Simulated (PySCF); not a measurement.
# C5H10FN: runs on many settings, part 2 of 2

PySCF 2.14.0. Atoms count from 0. The steps go on from the part before.

## Step 5: Spin-spin couplings: KT2/SBKJC-VDZ

What the job is given:

```
{"job": {"kind": "j", "xc": "KT2", "basis": "SBKJC-VDZ", "scf": {"max_cycle": 96}}, "charge": -2, "multiplicity": 1}
C      2.418551    -0.105660     0.128862
C      1.060034    -0.584840    -0.267602
F      1.075056    -1.864603    -0.744958
C     -0.088402     0.077123    -0.205688
C     -0.169043     1.478577     0.317655
C     -1.397749    -0.525779    -0.643991
N     -2.327745    -0.532389     0.482864
H      2.520035    -0.085531     1.213980
H      3.166460    -0.784222    -0.273422
H      2.602125     0.894873    -0.254610
H     -0.042403     2.192583    -0.496292
H     -1.153062     1.627032     0.754144
H      0.591543     1.673841     1.067747
H     -1.836864     0.109416    -1.421415
H     -1.224424    -1.523391    -1.073592
H     -3.227782    -0.896362     0.190293
H     -1.973327    -1.138637     1.216114
```

Method: KT2/SBKJC-VDZ indirect spin-spin coupling, non-relativistic, gas phase.

What it wrote:

```text
final grid: 132360 points
cycle   1  E = -66.3602734755  dE = -1.774e+00  |g| = 2.938e+00  |ddm| = 3.510e+01
cycle   2  E = -64.9227995329  dE =  1.437e+00  |g| = 2.968e+00  |ddm| = 3.310e+01
cycle   3  E = -67.1851037713  dE = -2.262e+00  |g| = 1.414e+00  |ddm| = 4.106e+01
cycle   4  E = -67.7845377699  dE = -5.994e-01  |g| = 9.905e-01  |ddm| = 4.033e+01
cycle   5  E = -67.9750966880  dE = -1.906e-01  |g| = 6.076e-01  |ddm| = 1.671e+01
cycle   6  E = -68.0506368953  dE = -7.554e-02  |g| = 3.614e-01  |ddm| = 1.446e+01
cycle   7  E = -68.1036629001  dE = -5.303e-02  |g| = 1.758e-01  |ddm| = 9.711e+00
cycle   8  E = -68.1174658182  dE = -1.380e-02  |g| = 3.824e-02  |ddm| = 2.795e+00
cycle   9  E = -68.1178389058  dE = -3.731e-04  |g| = 2.088e-02  |ddm| = 4.208e-01
cycle  10  E = -68.1179834108  dE = -1.445e-04  |g| = 4.711e-03  |ddm| = 1.880e-01
cycle  11  E = -68.1179864882  dE = -3.077e-06  |g| = 2.990e-03  |ddm| = 4.441e-02
cycle  12  E = -68.1179916938  dE = -5.206e-06  |g| = 5.971e-04  |ddm| = 8.089e-02
cycle  13  E = -68.1179919160  dE = -2.222e-07  |g| = 2.211e-04  |ddm| = 1.899e-02
cycle  14  E = -68.1179919445  dE = -2.853e-08  |g| = 2.488e-05  |ddm| = 4.623e-03
cycle  15  E = -68.1179919444  dE =  1.006e-10  |g| = 2.552e-05  |ddm| = 9.663e-04
converged SCF energy = -68.1179919444

Indirect spin-spin couplings (Hz)
  i      j    bonds     total        FC       PSO       DSO        SD
  0 C    1 C    1     -1.166     0.000    -1.398     0.232         -
  0 C    2 F    2     -4.261     0.000     0.857     0.064    -5.182
  0 C    3 C    2     -0.063     0.000    -0.074     0.011         -
  0 C    4 C    3      0.008     0.000    -0.009     0.017         -
  0 C    5 C    3      0.029     0.000     0.063    -0.034         -
  0 C    6 N    4      0.153    -0.000    -0.003     0.012     0.145
  0 C    7 H    1      1.412    -0.039     0.674     0.777         -
  0 C    8 H    1      1.898    -0.005     1.126     0.777         -
  0 C    9 H    1      1.567    -0.022     0.818     0.772         -
  1 C    2 F    1    -50.446    -0.001    64.579     1.279  -116.304
  1 C    3 C    1     -1.498     0.000    -1.757     0.259         -
  1 C    4 C    2      0.029     0.000     0.003     0.027         -
  1 C    5 C    2      0.065     0.000     0.031     0.034         -
  1 C    6 N    3      4.357     0.000     0.326     0.005     4.026
  1 C    7 H    2      1.373     0.032     1.238     0.104         -
  1 C    8 H    2      0.084     0.001    -0.029     0.113         -
  1 C    9 H    2      1.418     0.022     1.296     0.100         -
  1 C   10 H    3     -0.351     0.028    -0.336    -0.044         -
  1 C   11 H    3     -0.272     0.007    -0.100    -0.179         -
  1 C   12 H    3      0.066     0.006    -0.058     0.118         -
  1 C   13 H    3     -0.163     0.022    -0.057    -0.127         -
  1 C   14 H    3      0.396     0.005     0.273     0.119         -
  2 F    3 C    2   -196.410    -0.000    -9.472     0.100  -187.038
  2 F    4 C    3     -2.306     0.000    -0.414    -0.139    -1.753
  2 F    5 C    3     13.635    -0.000    -2.469     0.115    15.989
  2 F    6 N    4     13.414     0.000    -0.421     0.021    13.815
  2 F    7 H    3     11.591     0.199     1.693    -0.506    10.204
  2 F    8 H    3      2.016     0.005     2.084     0.456    -0.529
  2 F    9 H    3     10.045     0.124     0.749    -0.776     9.948
  2 F   10 H    4     13.758     0.170     1.646    -0.589    12.531
  2 F   11 H    4      4.015     0.044     0.427    -0.708     4.251
  2 F   12 H    4      8.594     0.038     1.444    -0.563     7.674
  2 F   13 H    4      4.711     0.127     1.052    -0.441     3.973
  2 F   14 H    4     -1.179     0.032    -3.422     1.167     1.043
  2 F   15 H    5    -36.054     0.006     0.538    -0.551   -36.048
  2 F   16 H    5     30.209    -0.022    -0.397     0.152    30.476
  3 C    4 C    1     -0.366     0.000    -0.587     0.221         -
  3 C    5 C    1     -1.903     0.000    -2.140     0.237         -
  3 C    6 N    2      5.070     0.000    -0.039    -0.020     5.128
  3 C    7 H    3     -0.029     0.077    -0.069    -0.036         -
  3 C    8 H    3     -0.270     0.005    -0.043    -0.231         -
  3 C    9 H    3      0.040     0.043    -0.040     0.037         -
  3 C   10 H    2      0.809     0.063     0.656     0.090         -
  3 C   11 H    2      0.349     0.018     0.220     0.111         -
  3 C   12 H    2      0.436     0.016     0.354     0.066         -
  3 C   13 H    2      0.085     0.049    -0.088     0.124         -
  3 C   14 H    2     -0.329     0.014    -0.446     0.103         -
  3 C   15 H    3     -0.992     0.001    -0.711    -0.282         -
  3 C   16 H    3      0.182    -0.008     0.092     0.098         -
  4 C    5 C    2     -0.102     0.000    -0.127     0.025         -
  4 C    6 N    3      0.058    -0.000     0.036    -0.006     0.028
  4 C   10 H    1      1.639    -0.027     0.888     0.778         -
  4 C   11 H    1      1.452    -0.009     0.735     0.726         -
  4 C   12 H    1      1.685    -0.006     0.913     0.778         -
  4 C   13 H    3      0.041    -0.011     0.006     0.045         -
  4 C   14 H    3     -0.129    -0.004     0.104    -0.229         -
  5 C    6 N    1     -1.390    -0.000     0.092    -0.084    -1.397
  5 C   10 H    3     -0.038     0.014    -0.009    -0.043         -
  5 C   11 H    3      0.065     0.003    -0.076     0.137         -
  5 C   12 H    3     -0.121     0.002     0.071    -0.194         -
  5 C   13 H    1      1.800     0.002     0.871     0.928         -
  5 C   14 H    1      1.796     0.003     0.878     0.915         -
  5 C   15 H    2      0.148     0.002     0.303    -0.157         -
  5 C   16 H    2     -0.015    -0.001     0.116    -0.130         -
  6 N    7 H    5     -0.527    -0.363    -0.035     0.027    -0.157
  6 N    8 H    5      0.752    -0.025    -0.033     0.063     0.747
  6 N    9 H    5     -0.804    -0.198    -0.041     0.053    -0.617
  6 N   10 H    4     -1.109    -0.294    -0.028     0.052    -0.839
  6 N   11 H    4      0.368    -0.080    -0.000    -0.114     0.563
  6 N   12 H    4     -0.836    -0.064    -0.022     0.042    -0.792
  6 N   13 H    2      0.054    -0.223    -0.202     0.010     0.469
  6 N   14 H    2     -0.503    -0.052    -0.099     0.027    -0.379
  6 N   15 H    1     -6.018    -0.011    -2.149    -0.335    -3.523
  6 N   16 H    1     -7.883     0.035    -2.208    -0.350    -5.361
  7 H    8 H    2    -26.121   -25.447     0.633    -1.308         -
  7 H    9 H    2   -139.696  -138.925     0.540    -1.311         -
  7 H   10 H    5   -208.280  -207.963     0.191    -0.508         -
  7 H   11 H    5    -56.469   -56.200     0.182    -0.451         -
  7 H   12 H    5    -45.223   -45.755    -0.599     1.131         -
  7 H   13 H    5   -159.281  -158.862     0.344    -0.763         -
  7 H   14 H    5    -37.948   -37.498     0.233    -0.683         -
  7 H   15 H    6     -6.190    -5.732     0.190    -0.649         -
  7 H   16 H    6     26.434    26.401    -0.058     0.090         -
  8 H    9 H    2    -17.661   -16.952     0.614    -1.323         -
  8 H   10 H    5    -14.995   -14.609     0.274    -0.659         -
  8 H   11 H    5     -5.426    -4.900     0.405    -0.930         -
  8 H   12 H    5     -2.931    -2.587     0.267    -0.610         -
  8 H   13 H    5    -11.343   -10.937     0.318    -0.724         -
  8 H   14 H    5     -3.098    -2.620     0.184    -0.662         -
  8 H   15 H    6     -0.447    -0.030     0.326    -0.742         -
  8 H   16 H    6      1.362     1.642     0.166    -0.446         -
  9 H   10 H    5   -115.378  -115.628    -0.399     0.650         -
  9 H   11 H    5    -30.468   -30.125     0.279    -0.621         -
  9 H   12 H    5    -25.610   -26.116    -0.564     1.070         -
  9 H   13 H    5    -87.975   -87.685     0.119    -0.409         -
  9 H   14 H    5    -20.865   -20.404     0.238    -0.699         -
  9 H   15 H    6     -5.504    -5.048     0.281    -0.737         -
  9 H   16 H    6     15.084    15.327     0.255    -0.498         -
 10 H   11 H    2    -54.573   -53.907     0.632    -1.298         -
 10 H   12 H    2    -45.963   -45.342     0.682    -1.302         -
 10 H   13 H    4   -128.521  -128.635    -0.295     0.408         -
 10 H   14 H    4    -31.723   -31.267     0.398    -0.853         -
 10 H   15 H    5     -6.721    -6.254     0.428    -0.895         -
 10 H   16 H    5     21.442    21.881     0.533    -0.973         -
 11 H   12 H    2    -21.351   -20.601     0.545    -1.296         -
 11 H   13 H    4    -33.353   -33.433    -0.235     0.316         -
 11 H   14 H    4     -7.936    -7.448     0.486    -0.974         -
 11 H   15 H    5     -0.472    -0.203     0.364    -0.632         -
 11 H   16 H    5      5.786     5.757     0.051    -0.022         -
 12 H   13 H    4    -29.500   -29.017     0.473    -0.956         -
 12 H   14 H    4     -6.911    -6.391     0.525    -1.045         -
 12 H   15 H    5     -2.326    -1.738     0.457    -1.045         -
 12 H   16 H    5      4.920     5.027     0.168    -0.274         -
 13 H   14 H    2    -31.301   -30.974     0.574    -0.902         -
 13 H   15 H    3     -5.219    -4.769    -0.039    -0.410         -
 13 H   16 H    3     29.157    30.155     1.120    -2.119         -
 14 H   15 H    3      0.090     0.686    -0.105    -0.491         -
 14 H   16 H    3      6.160     6.465     0.070    -0.375         -
 15 H   16 H    2     -7.227    -5.802     1.330    -2.755         -
```

It took 14 s on 1 thread of Arm Neoverse V1, shared host.

A normal end doesn't make this result sound: the charge was changed to -2, at the geometry of the original; the basis SBKJC-VDZ leaves the core to a potential or lacks core functions, which properties at the nuclei need; the reference is near a triplet instability, so Fermi-contact and spin-dipole terms are unreliable. Its HOMO lies at 10.84 eV, against -6.64 eV in step 2 (PBE0/Sadlej pVTZ); above zero, the added electrons are held by the basis alone.

## Step 6: NMR shieldings: HCTH407/pcSseg-1

Settings changed since step 5:

```diff
@@ -1,2 +1,2 @@
-{"job": {"kind": "j", "xc": "KT2", "basis": "SBKJC-VDZ", "scf": {"max_cycle": 96}}, "charge": -2, "multiplicity": 1}
+{"job": {"kind": "nmr", "xc": "HCTH407", "basis": "pcSseg-1", "pop": false, "scf": {"aux": "def2-universal-jfit", "max_cycle": 90}, "gauge": [0, 0, 0]}, "charge": 0, "multiplicity": 1}
 C      2.418551    -0.105660     0.128862
```

Method: common gauge origin HCTH407/pcSseg-1 NMR shielding, non-relativistic, gas phase.

What it wrote:

```text
final grid: 132360 points
cycle   1  E = -350.9247986416  dE =  5.660e-01  |g| = 7.505e-01  |ddm| = 3.652e+00
cycle   2  E = -350.7298310526  dE =  1.950e-01  |g| = 1.211e+00  |ddm| = 1.788e+00
cycle   3  E = -351.0374743587  dE = -3.076e-01  |g| = 2.271e-01  |ddm| = 1.185e+00
cycle   4  E = -351.0500463741  dE = -1.257e-02  |g| = 7.559e-02  |ddm| = 2.852e-01
cycle   5  E = -351.0513040884  dE = -1.258e-03  |g| = 2.715e-02  |ddm| = 8.522e-02
cycle   6  E = -351.0514567202  dE = -1.526e-04  |g| = 5.875e-03  |ddm| = 3.138e-02
cycle   7  E = -351.0514636949  dE = -6.975e-06  |g| = 1.937e-03  |ddm| = 6.650e-03
cycle   8  E = -351.0514643590  dE = -6.641e-07  |g| = 4.413e-04  |ddm| = 2.035e-03
cycle   9  E = -351.0514643950  dE = -3.605e-08  |g| = 1.161e-04  |ddm| = 4.462e-04
cycle  10  E = -351.0514643978  dE = -2.812e-09  |g| = 3.815e-05  |ddm| = 1.615e-04
cycle  11  E = -351.0514643981  dE = -2.877e-10  |g| = 1.664e-05  |ddm| = 5.065e-05
converged SCF energy = -351.0514643981

GIAO shielding tensors (ppm)
atom      isotropic    diamagn.    paramagn.     s11        s22        s33       span
  0 C      172.961     331.171    -158.209    151.736    168.559    198.588     46.852
  1 C       69.226     482.175    -412.950    -17.731    100.513    124.895    142.626
  2 F      233.538     508.013    -274.475    147.910    255.854    296.850    148.940
  3 C      111.616     500.837    -389.221     23.449    106.444    204.956    181.507
  4 C      184.608     379.007    -194.399    166.580    189.826    197.417     30.837
  5 C      159.970     412.896    -252.927    138.429    160.695    180.786     42.357
  6 N      192.370     390.053    -197.683    168.492    183.277    225.340     56.848
  7 H       31.806      38.331      -6.525     16.551     23.741     55.125     38.573
  8 H       17.962     -55.309      73.272     -3.204      9.734     47.357     50.562
  9 H       32.987      42.094      -9.108     16.260     28.327     54.373     38.113
 10 H       33.949      40.941      -6.993     23.045     27.166     51.636     28.591
 11 H       36.864      62.023     -25.159     24.992     34.631     50.970     25.978
 12 H       39.122      69.837     -30.715     27.118     36.068     54.179     27.061
 13 H       35.254      47.358     -12.104     22.677     26.952     56.133     33.456
 14 H       37.440      68.238     -30.798     18.464     34.829     59.026     40.562
 15 H        9.383    -112.480     121.863    -10.446     -8.221     46.817     57.263
 16 H       39.369      72.051     -32.682     18.982     32.948     66.175     47.193
```

Wall time 15 s (1 thread of Arm Neoverse V1, shared host).

It converged, yet the result is unsound: a common gauge origin replaces GIAOs, so the shieldings depend on where the origin lies. Its shieldings differ from those of step 2 (PBE0/Sadlej pVTZ) by up to 55 ppm (F2).

## Step 7: Outcome

What follows sums up all 2 parts.

```
                                                                  quantity                                            value
                                 ¹³C shifts against TMS (PBE0/Sadlej pVTZ)                161.7, 122.7, 45.0, 12.9, 9.4 ppm
 ¹H shifts against TMS (PBE0/Sadlej pVTZ, means over atoms taken as alike)                       3.87, 2.07, 1.97, 0.52 ppm
                               ¹⁹F shifts against CFCl3 (PBE0/Sadlej pVTZ)                                       -113.2 ppm
                                 ¹⁵N shifts against NH3 (PBE0/Sadlej pVTZ)                                         35.1 ppm
potential on the surface of density 0.002 e/bohr³, 1st and 99th percentile                               -1.30 V and 1.31 V
                                             property runs in this session  5, of which 1 failed and 3 gave unsound results
```

Single values in the summary come from the first sound run of each kind (PBE0/Sadlej pVTZ), which need not be the best level. At PBE0/Sadlej pVTZ: The largest span, 174 ppm, is at C3, where the paramagnetic term is -140 ppm.
